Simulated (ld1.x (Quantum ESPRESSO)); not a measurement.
**A PAW potential for arsenic, from input to tests**

Do these settings give a usable potential? It is generated, then checked for transferability, scattering, ghosts and hardness.

The numbers are computed with ld1.x (Quantum ESPRESSO) 7.5 (PBEsol, scalar-relativistic, spin-unpolarised reference atom).

### 1 Settings

Typed settings, in words:

| Property | Result |
| --- | --- |
| element | arsenic (As, Z = 33) |
| type | PAW |
| frozen core | [Ne] |
| valence charge | 23 |
| reference configuration | 3s2 3p6 3d10 4s2 4p2 (charge +1) |
| partial waves | 3s (bound): rcut 0.80, rcutus 0.95 bohr; 4s (bound): rcut 0.80, rcutus 0.95 bohr; 3p (bound): rcut 0.85, rcutus 0.95 bohr; 4p (bound): rcut 0.85, rcutus 0.95 bohr; 3d (bound): rcut 0.80, rcutus 0.90 bohr; 3d channel at -3.2 Ry: rcut 0.80, rcutus 0.90 bohr |
| local potential | all-electron potential smoothed inside 0.70 bohr (lloc = -1) |
| core correction | Bessel-smoothed model core inside 0.80 bohr |
| augmentation charge | GAUSS, radius 0.85 bohr |

The outer shells as boxes (Hund's rule for the drawing; the calculation is spin-unpolarised):

```
[Ne] core
3s [↑↓]
3p [↑↓][↑↓][↑↓]
3d [↑↓][↑↓][↑↓][↑↓][↑↓]
4s [↑↓]
4p [↑ ][↑ ][  ]
```

An earlier all-electron run gives the scale for the radii.

All-electron outer shells of the reference configuration (PBEsol, scalar-relativistic, ld1.x):

| shell | level (eV) | outermost node (bohr) | outermost maximum (bohr) |
| --- | --- | --- | --- |
| 2s | -1495.37 | 0.06 | 0.17 |
| 2p | -1312.82 | – | 0.14 |
| 3s | -199.69 | 0.25 | 0.52 |
| 3p | -143.25 | 0.22 | 0.52 |
| 3d | -50.41 | – | 0.47 |
| 4s | -23.38 | 0.73 | 1.59 |
| 4p | -13.36 | 0.78 | 1.90 |

### 2 Generation

Contents of As.in:

```
 &input
   title='As', zed=33., rel=1, dft='PBESOL', iswitch=3,
   config='[Ar] 3d10 4s2 4p2',
   nld=3, rlderiv=1.05, eminld=-17.0, emaxld=5.0, deld=0.04
 /
 &inputp
   pseudotype=3, lpaw=.true., tm=.true., lloc=-1, rcloc=0.70,
   nlcc=.true., new_core_ps=.true., rcore=0.80,
   which_augfun='GAUSS', rmatch_augfun=0.85,
   file_pseudopw='As.UPF', file_wfcaegen='ae.wfc', file_wfcncgen='nc.wfc', file_beta='beta', file_chi='chi', file_wfcusgen='us.wfc'
 /
6
3S  1  0   2.00   0.00  0.80  0.95  0.0
4S  2  0   2.00   0.00  0.80  0.95  0.0
3P  2  1   6.00   0.00  0.85  0.95  0.0
4P  3  1   2.00   0.00  0.85  0.95  0.0
3D  3  2  10.00   0.00  0.80  0.90  0.0
3D  3  2   0.00  -3.20  0.80  0.90  0.0
 &test
   configts(1)='3s2 3p6 3d10 4s2 4p2'
 /
```

On the command line:

```console
$ ld1.x < As.in > As.out
```

The output, As.out (without the banner and most projector matrices):

```text
     Program LD1 v.7.5
     --------------------------- All-electron run ----------------------------

     As
     scalar relativistic calculation

     atomic number is 33.00
     dft =PBESOL   lsd =0 sic =0 latt =0  beta=0.20 tr2=1.0E-14
     Exchange-correlation= PBESOL
                           (   1   4  10   8   0   0   0)
     mesh =1209 r(mesh) =  99.83237 a.u. xmin = -7.00 dx = 0.01250
     1 Ry =  13.60569312 eV, c = 137.03599908

     n l     nl                  e(Ry)          e(Ha)          e(eV)
     1 0     1S 1( 2.00)      -861.4001      -430.7000    -11719.9453
     2 0     2S 1( 2.00)      -109.9080       -54.9540     -1495.3750
     2 1     2P 1( 6.00)       -96.4905       -48.2453     -1312.8201
     3 0     3S 1( 2.00)       -14.6770        -7.3385      -199.6911
     3 1     3P 1( 6.00)       -10.5287        -5.2644      -143.2508
     3 2     3D 1(10.00)        -3.7048        -1.8524       -50.4069
     4 0     4S 1( 2.00)        -1.7185        -0.8593       -23.3819
     4 1     4P 1( 2.00)        -0.9817        -0.4908       -13.3562

     final scf error:  2.2E-16 reached in  37 iterations

     Etot =   -4517.742078 Ry,   -2258.871039 Ha,  -61467.012316 eV

     Ekin =    4604.346890 Ry,    2302.173445 Ha,   62645.330817 eV
     Encl =  -10870.819290 Ry,   -5435.409645 Ha, -147905.031255 eV
     Eh   =    1912.176119 Ry,     956.088060 Ha,   26016.481477 eV
     Exc  =    -163.445797 Ry,     -81.722898 Ha,   -2223.793355 eV

     normalization and overlap integrals

     s(1S/1S) =  1.000000  <r> =   0.0455  <r2> =    0.0028  r(max) =   0.0299
     s(2S/2S) =  1.000000  <r> =   0.2029  <r2> =    0.0485  r(max) =   0.1701
     s(2P/2P) =  1.000000  <r> =   0.1773  <r2> =    0.0385  r(max) =   0.1358
     s(3S/3S) =  1.000000  <r> =   0.5987  <r2> =    0.4132  r(max) =   0.5239
     s(3P/3P) =  1.000000  <r> =   0.6175  <r2> =    0.4482  r(max) =   0.5239
     s(3D/3D) =  1.000000  <r> =   0.6775  <r2> =    0.5802  r(max) =   0.4740
     s(4S/4S) =  1.000000  <r> =   1.8738  <r2> =    4.0150  r(max) =   1.5936
     s(4P/4P) =  1.000000  <r> =   2.3054  <r2> =    6.1591  r(max) =   1.8984

     ------------------------ End of All-electron run ------------------------

     --------------------- Generating PAW atomic setup --------------------

      Generating local potential from pseudized AE potential:
      Matching radius rcloc =   0.7000

      Local pseudo, rcloc= 0.707 Estimated cut-off energy=    48.61 Ry

      Computing core charge for nlcc:

       r > 0.80 : true rho core
      Core charge pseudized with two Bessel functions
      Integrated core pseudo-charge :   0.03
      Wfc-us  3S rcutus= 0.955  Estimated cut-off energy=    59.04 Ry
      Wfc-us  4S rcutus= 0.955  Estimated cut-off energy=   119.98 Ry
      Wfc-us  3P rcutus= 0.955  Estimated cut-off energy=    91.79 Ry
      Wfc-us  4P rcutus= 0.955  Estimated cut-off energy=   169.66 Ry
      Wfc-us  3D rcutus= 0.908  Estimated cut-off energy=   141.13 Ry
      Wfc-us  3D rcutus= 0.908  Estimated cut-off energy=   144.28 Ry

     Required augmentation: GAUSS   radius:    0.850000
     Message from routine us2paw:
     GAUSS augmentation functions are ususally harder than BESSEL; use BESSEL instead unless you have discontinuity in local potential

     Estimated PAW energy = -767.308537 Ryd

     The PAW screened D coefficients
    25.21160    12.87944     0.00000     0.00000     0.00000     0.00000
    12.87944     5.84965     0.00000     0.00000     0.00000     0.00000
     0.00000     0.00000    -0.07351     1.95770     0.00000     0.00000
     0.00000     0.00000     1.95770     0.66551     0.00000     0.00000
     0.00000     0.00000     0.00000     0.00000    -3.90238    -2.19320
     0.00000     0.00000     0.00000     0.00000    -2.19320    -1.23112

     The PAW descreened D coefficients (US)
     9.73193     2.82741     0.00000     0.00000     0.00000     0.00000
     2.82741     0.40119     0.00000     0.00000     0.00000     0.00000
     0.00000     0.00000     6.89372    -0.73133     0.00000     0.00000
     0.00000     0.00000    -0.73133    -1.73936     0.00000     0.00000
     0.00000     0.00000     0.00000     0.00000    10.51716     6.14179
     0.00000     0.00000     0.00000     0.00000     6.14179     3.58609

     ------------------- End of pseudopotential generation -------------------

     [... the all-electron block is printed once more ...]


     Computing logarithmic derivative in   1.04840
     Computing logarithmic derivative in   1.04840
     Computing the partial wave expansion
     R is outside the sphere for l=    0 j= 0.00
     R is outside the sphere for l=    0 j= 0.00
     R is outside the sphere for l=    1 j= 0.00
     R is outside the sphere for l=    1 j= 0.00
     R is outside the sphere for l=    2 j= 0.00
     R is outside the sphere for l=    2 j= 0.00

     ---------------------- Testing the pseudopotential ----------------------

     As
     scalar relativistic calculation

     atomic number is 33.00   valence charge is 23.00
     dft = SLA  PW   PSX  PSC   lsd =0 sic =0 latt =0  beta=0.20 tr2=1.0E-14
     mesh =1209 r(mesh) =  99.83237 xmin = -7.00 dx = 0.01250

     n l     nl             e AE (Ry)        e PS (Ry)    De AE-PS (Ry)
     1 0     3S   1( 2.00)      -14.67702      -14.67674       -0.00029
     2 1     3P   1( 6.00)      -10.52874      -10.52848       -0.00026
     3 2     3D   1(10.00)       -3.70484       -3.70462       -0.00021
     2 0     4S   1( 2.00)       -1.71853       -1.71847       -0.00006
     3 1     4P   1( 2.00)       -0.98166       -0.98161       -0.00005

     eps = 8.2E-15  iter =  7

     Etot =   -4517.742078 Ry,   -2258.871039 Ha,  -61467.012316 eV
     Etotps =  -767.308917 Ry,    -383.654458 Ha,  -10439.769653 eV

     Ekin =     727.978109 Ry,     363.989055 Ha,    9904.646758 eV
     Encl =   -1876.453549 Ry,    -938.226774 Ha,  -25530.451144 eV
     Ehrt =     544.613127 Ry,     272.306564 Ha,    7409.839080 eV
     Ecxc =    -163.446605 Ry,     -81.723302 Ha,   -2223.804346 eV
     (Ecc =      -0.020258 Ry,      -0.010129 Ha,      -0.275621 eV)

     ---------------------- End of pseudopotential test ----------------------
```

It took 3.5 s on 1 thread of Neoverse-V1, shared host. This counts the later configuration tests of the new file too.

Partial waves on a coarse radial grid (AE all-electron, PS pseudo):

```
r (bohr)   3d AE   3d PS    4s AE    4s PS
   0.047  0.0332  0.0018   0.0616   0.1654
   0.095  0.1711  0.0149  -0.1717   0.3242
   0.142  0.3733  0.0478  -0.2404   0.4609
   0.190  0.5946  0.1080  -0.1593   0.5736
   0.237  0.7910  0.1947  -0.0116   0.6524
   0.285  0.9534  0.3088   0.1447   0.6978
   0.332  1.0703  0.4387   0.2687   0.7076
   0.380  1.1486  0.5795   0.3513   0.6847
   0.427  1.1901  0.7142   0.3877   0.6340
   0.475  1.2033  0.8368   0.3848   0.5591
   0.522  1.1939  0.9330   0.3503   0.4691
   0.570  1.1675  1.0005   0.2909   0.3665
   0.617  1.1298  1.0344   0.2164   0.2611
   0.665  1.0833  1.0377   0.1300   0.1531
   0.712  1.0325  1.0155   0.0401   0.0501
   0.760  0.9779  0.9741  -0.0531  -0.0502
   0.807  0.9231  0.9232  -0.1429  -0.1428
   0.855  0.8671  0.8674  -0.2311  -0.2314
   0.902  0.8133  0.8133  -0.3124  -0.3125
   0.950  0.7598  0.7598  -0.3894  -0.3894
   0.997  0.7093  0.7093  -0.4583  -0.4583
   1.045  0.6601  0.6601  -0.5218  -0.5218
   1.092  0.6143  0.6143  -0.5772  -0.5772
   1.140  0.5701  0.5701  -0.6270  -0.6270
   1.187  0.5293  0.5293  -0.6692  -0.6692
   1.235  0.4902  0.4902  -0.7061  -0.7061
```

### 3 Transferability test

Contents of As.test.in:

```
 &input
   title='As', zed=33., rel=1, dft='PBESOL', iswitch=2,
   config='[Ar] 3d10 4s2 4p2'
 /
 &test
   file_pseudo='As.UPF', nconf=8,
   configts(1)='3s2 3p6 3d10 4s2 4p2',
   configts(2)='3s2 3p6 3d10 4s2 4p3',
   configts(3)='3s2 3p6 3d10 4s2 4p1',
   configts(4)='3s2 3p6 3d10 4s2 4p0',
   configts(5)='3s2 3p6 3d9 4s2 4p3',
   configts(6)='3s2 3p5 3d10 4s2 4p3',
   configts(7)='3s2 3p6 3d10 4s0 4p5',
   configts(8)='3s2 3p6 3d10 4s1 4p4'
 /
```

On the command line:

```console
$ ld1.x < As.test.in > As.test.out
```

As.test.out, the pseudopotential blocks:

```text
     ---------------------- Testing the pseudopotential ----------------------

     As
     scalar relativistic calculation

     atomic number is 33.00   valence charge is 23.00
     dft =SLA  PW   PSX  PSC   lsd =0 sic =0 latt =0  beta=0.20 tr2=1.0E-14
     mesh =1209 r(mesh) =  99.83237 xmin = -7.00 dx = 0.01250

     n l     nl             e AE (Ry)        e PS (Ry)    De AE-PS (Ry)
     1 0     3S   1( 2.00)      -14.67702      -14.67674       -0.00029
     2 1     3P   1( 6.00)      -10.52874      -10.52848       -0.00026
     3 2     3D   1(10.00)       -3.70484       -3.70462       -0.00021
     2 0     4S   1( 2.00)       -1.71853       -1.71847       -0.00006
     3 1     4P   1( 2.00)       -0.98166       -0.98161       -0.00005

     eps = 7.7E-15  iter =  8

     Etot =   -4517.742078 Ry,   -2258.871039 Ha,  -61467.012316 eV
     Etotps =  -767.308916 Ry,    -383.654458 Ha,  -10439.769648 eV

     Ekin =     727.978110 Ry,     363.989055 Ha,    9904.646767 eV
     Encl =   -1876.453549 Ry,    -938.226775 Ha,  -25530.451149 eV
     Ehrt =     544.613127 Ry,     272.306564 Ha,    7409.839080 eV
     Ecxc =    -163.446605 Ry,     -81.723302 Ha,   -2223.804346 eV
     (Ecc =      -0.020258 Ry,      -0.010129 Ha,      -0.275621 eV)

     ---------------------- End of pseudopotential test ----------------------

     ---------------------- Testing the pseudopotential ----------------------

     As
     [...]
     n l     nl             e AE (Ry)        e PS (Ry)    De AE-PS (Ry)
     1 0     3S   1( 2.00)      -13.95782      -13.95758       -0.00024
     2 1     3P   1( 6.00)       -9.80962       -9.80941       -0.00021
     3 2     3D   1(10.00)       -2.98719       -2.98704       -0.00014
     2 0     4S   1( 2.00)       -1.06594       -1.06589       -0.00005
     3 1     4P   1( 3.00)       -0.38192       -0.38189       -0.00003

     eps = 8.0E-15  iter =  9

     Etot =   -4518.415180 Ry,   -2259.207590 Ha,  -61476.170341 eV
     Etotps =  -767.982077 Ry,    -383.991039 Ha,  -10448.928468 eV
     dEtot_ae =      -0.673102 Ry
     dEtot_ps =      -0.673161 Ry,   Delta E=       0.000058 Ry

     [...]
     ---------------------- End of pseudopotential test ----------------------

     ---------------------- Testing the pseudopotential ----------------------

     As
     [...]
     n l     nl             e AE (Ry)        e PS (Ry)    De AE-PS (Ry)
     1 0     3S   1( 2.00)      -15.52944      -15.52913       -0.00030
     2 1     3P   1( 6.00)      -11.38086      -11.38057       -0.00029
     3 2     3D   1(10.00)       -4.55372       -4.55344       -0.00029
     2 0     4S   1( 2.00)       -2.46148       -2.46142       -0.00006
     3 1     4P   1( 1.00)       -1.66813       -1.66805       -0.00008

     eps = 5.9E-15  iter = 10

     Etot =   -4516.423421 Ry,   -2258.211711 Ha,  -61449.071082 eV
     Etotps =  -765.990129 Ry,    -382.995064 Ha,  -10421.826629 eV
     dEtot_ae =       1.318656 Ry
     dEtot_ps =       1.318788 Ry,   Delta E=      -0.000131 Ry

     [...]
     ---------------------- End of pseudopotential test ----------------------

     ---------------------- Testing the pseudopotential ----------------------

     As
     [...]
     n l     nl             e AE (Ry)        e PS (Ry)    De AE-PS (Ry)
     1 0     3S   1( 2.00)      -16.48991      -16.48965       -0.00026
     2 1     3P   1( 6.00)      -12.34076      -12.34048       -0.00027
     3 2     3D   1(10.00)       -5.50826       -5.50792       -0.00033
     2 0     4S   1( 2.00)       -3.26783       -3.26780       -0.00003
     3 1     4P   1( 0.00)       -2.41608       -2.41600       -0.00008

     eps = 1.8E-15  iter = 10

     Etot =   -4514.385827 Ry,   -2257.192914 Ha,  -61421.348207 eV
     Etotps =  -763.952315 Ry,    -381.976158 Ha,  -10394.100759 eV
     dEtot_ae =       3.356250 Ry
     dEtot_ps =       3.356601 Ry,   Delta E=      -0.000351 Ry

     [...]
     ---------------------- End of pseudopotential test ----------------------

     ---------------------- Testing the pseudopotential ----------------------

     As
     [...]
     n l     nl             e AE (Ry)        e PS (Ry)    De AE-PS (Ry)
     1 0     3S   1( 2.00)      -15.55441      -15.55170       -0.00271
     2 1     3P   1( 6.00)      -11.38855      -11.38459       -0.00396
     3 2     3D   1( 9.00)       -4.53042       -4.52591       -0.00451
     2 0     4S   1( 2.00)       -1.92349       -1.92376        0.00027
     3 1     4P   1( 3.00)       -1.11922       -1.11906       -0.00016

     eps = 8.9E-15  iter = 15

     Etot =   -4514.679288 Ry,   -2257.339644 Ha,  -61425.340938 eV
     Etotps =  -764.247463 Ry,    -382.123731 Ha,  -10398.116451 eV
     dEtot_ae =       3.062790 Ry
     dEtot_ps =       3.061454 Ry,   Delta E=       0.001336 Ry

     [...]
     ---------------------- End of pseudopotential test ----------------------

     ---------------------- Testing the pseudopotential ----------------------

     As
     [...]
     n l     nl             e AE (Ry)        e PS (Ry)    De AE-PS (Ry)
     1 0     3S   1( 2.00)      -15.59968      -15.59814       -0.00153
     2 1     3P   1( 5.00)      -11.43508      -11.43284       -0.00224
     3 2     3D   1(10.00)       -4.56053       -4.55701       -0.00351
     2 0     4S   1( 2.00)       -1.92816       -1.92839        0.00023
     3 1     4P   1( 3.00)       -1.12126       -1.12115       -0.00011

     eps = 9.4E-15  iter = 18

     Etot =   -4507.816590 Ry,   -2253.908295 Ha,  -61331.969173 eV
     Etotps =  -757.380206 Ry,    -378.690103 Ha,  -10304.682662 eV
     dEtot_ae =       9.925488 Ry
     dEtot_ps =       9.928710 Ry,   Delta E=      -0.003222 Ry

     [...]
     ---------------------- End of pseudopotential test ----------------------

     ---------------------- Testing the pseudopotential ----------------------

     As
     [...]
     n l     nl             e AE (Ry)        e PS (Ry)    De AE-PS (Ry)
     1 0     3S   1( 2.00)      -14.20137      -14.20152        0.00015
     2 1     3P   1( 6.00)      -10.05203      -10.05248        0.00045
     3 2     3D   1(10.00)       -3.22326       -3.22384        0.00059
     2 0     4S   1( 0.00)       -1.18971       -1.18958       -0.00014
     3 1     4P   1( 5.00)       -0.47281       -0.47278       -0.00003

     eps = 5.9E-15  iter = 15

     Etot =   -4517.013348 Ry,   -2258.506674 Ha,  -61457.097448 eV
     Etotps =  -766.580319 Ry,    -383.290160 Ha,  -10429.856577 eV
     dEtot_ae =       0.728729 Ry
     dEtot_ps =       0.728597 Ry,   Delta E=       0.000132 Ry

     [...]
     ---------------------- End of pseudopotential test ----------------------

     ---------------------- Testing the pseudopotential ----------------------

     As
     [...]
     n l     nl             e AE (Ry)        e PS (Ry)    De AE-PS (Ry)
     1 0     3S   1( 2.00)      -14.08289      -14.08284       -0.00005
     2 1     3P   1( 6.00)       -9.93414       -9.93426        0.00012
     3 2     3D   1(10.00)       -3.10854       -3.10875        0.00021
     2 0     4S   1( 1.00)       -1.13045       -1.13036       -0.00009
     3 1     4P   1( 4.00)       -0.42923       -0.42920       -0.00003

     eps = 6.3E-15  iter = 12

     Etot =   -4517.722472 Ry,   -2258.861236 Ha,  -61466.745572 eV
     Etotps =  -767.289379 Ry,    -383.644690 Ha,  -10439.503828 eV
     dEtot_ae =       0.019605 Ry
     dEtot_ps =       0.019537 Ry,   Delta E=       0.000068 Ry

     [...]
     ---------------------- End of pseudopotential test ----------------------
```

Energies count from the reference configuration 3s2 3p6 3d10 4s2 4p2; the error is all-electron less pseudo. The frozen-core shift comes from a second all-electron run, not shown, with the core orbitals held at their reference shape; it is that run's ΔE less the relaxed one.

```csv
valence configuration,charge,ΔE all-electron (eV),error AE − PS (meV),frozen-core shift (meV)
3s2 3p6 3d10 4s2 4p3,0,-9.158,+0.8,-0.6
3s2 3p6 3d10 4s2 4p1,+2,17.941,-1.8,+1.4
3s2 3p6 3d10 4s2 4p0,+3,45.664,-4.8,+3.7
3s2 3p6 3d9 4s2 4p3,+1,41.671,+18,-11
3s2 3p5 3d10 4s2 4p3,+1,135.043,-44,+34
3s2 3p6 3d10 4s0 4p5,0,9.915,+1.8,+0.2
3s2 3p6 3d10 4s1 4p4,0,0.267,+0.9,-0.2
```

### 4 Scattering by logarithmic derivatives

Taken from the files of the generation run. The phase is arctan(r·u′/u) with u = r·R, unwrapped, with energies in Ry. A pole is an energy at which the radial function vanishes at the test radius. The pseudo phase is shifted by a multiple of π to meet the all-electron one at the reference energy. Levels narrower than the energy grid can be missing from the poles. Left out: p, where the overlap operator is not positive , so their phases aren't trusted. The last column is the largest difference on the grid between −1 and +1 Ry.

| channel | radius (bohr) | reference (Ry) | poles AE | poles PS | window around the reference with phases within 0.05 rad (Ry) | largest difference near zero (rad) |
| --- | --- | --- | --- | --- | --- | --- |
| s | 1.05 | -1.72 | -12.93 | -12.92 | the whole range | 0.000 |
| d | 1.05 | -3.70 | -1.41 | -1.41 | the whole range | 0.002 |

Phases (rad) along the scan:

```
E (Ry)    d AE    d PS    s AE    s PS
-17.00   1.319   1.318   0.786   0.786
-16.04   1.309   1.309  -0.003  -0.003
-15.08   1.298   1.298  -1.063  -1.063
-14.12   1.285   1.285  -1.413  -1.413
-13.16   1.270   1.270  -1.549  -1.549
-12.20   1.252   1.252  -1.623  -1.622
-11.24   1.230   1.230  -1.670  -1.670
-10.28   1.202   1.201  -1.706  -1.706
 -9.32   1.164   1.164  -1.734  -1.734
 -8.36   1.111   1.110  -1.760  -1.760
 -7.40   1.027   1.026  -1.784  -1.783
 -6.44   0.876   0.875  -1.807  -1.807
 -5.48   0.533   0.531  -1.830  -1.830
 -4.52  -0.305  -0.306  -1.855  -1.855
 -3.56  -1.087  -1.087  -1.882  -1.882
 -2.60  -1.401  -1.401  -1.913  -1.913
 -1.64  -1.546  -1.547  -1.948  -1.948
 -0.68  -1.633  -1.634  -1.989  -1.989
  0.28  -1.694  -1.695  -2.038  -2.038
  1.24  -1.743  -1.745  -2.100  -2.100
  2.20  -1.787  -1.790  -2.179  -2.179
  3.16  -1.830  -1.834  -2.284  -2.283
  4.12  -1.874  -1.880  -2.425  -2.424
```

### 5 Plane-wave convergence, by spherical Bessel functions

A separate test, outside the generator: the pseudo-atom's Hamiltonian at the reference potential is diagonalised in spherical Bessel functions j_l(qr) that vanish at 20 bohr, with q² up to the cutoff.

No cutoffs are read. The overlap operator is not positive in p (lowest eigenvalue -0.271), so the test is not defined there. The ghost test is not conclusive.

### 6 Summary of results

| quantity | value |
| --- | --- |
| cutoffs | not determined |
| bound ghosts | not determined |
| largest test error (AE − PS) | -44 meV, for 3s2 3p5 3d10 4s2 4p3 |
| largest phase difference near zero energy, channels read | 0.002 rad |
| lowest eigenvalue of the overlap (Bessel basis) | -0.271 (p) |

**Reading.** The overlap operator is not positive definite in p, so a plane-wave run would break down once the basis is large enough. The worst unpolarised test, 3s2 3p5 3d10 4s2 4p3, is off by 44 meV on 135.0 eV; by total energies transferability rates as fair. No cutoffs are read. Ghosts could not be judged. Near zero energy the phases of the channels with partial waves that could be evaluated agree within 0.002 rad. These are tests on the free atom; a crystal test is still owed.
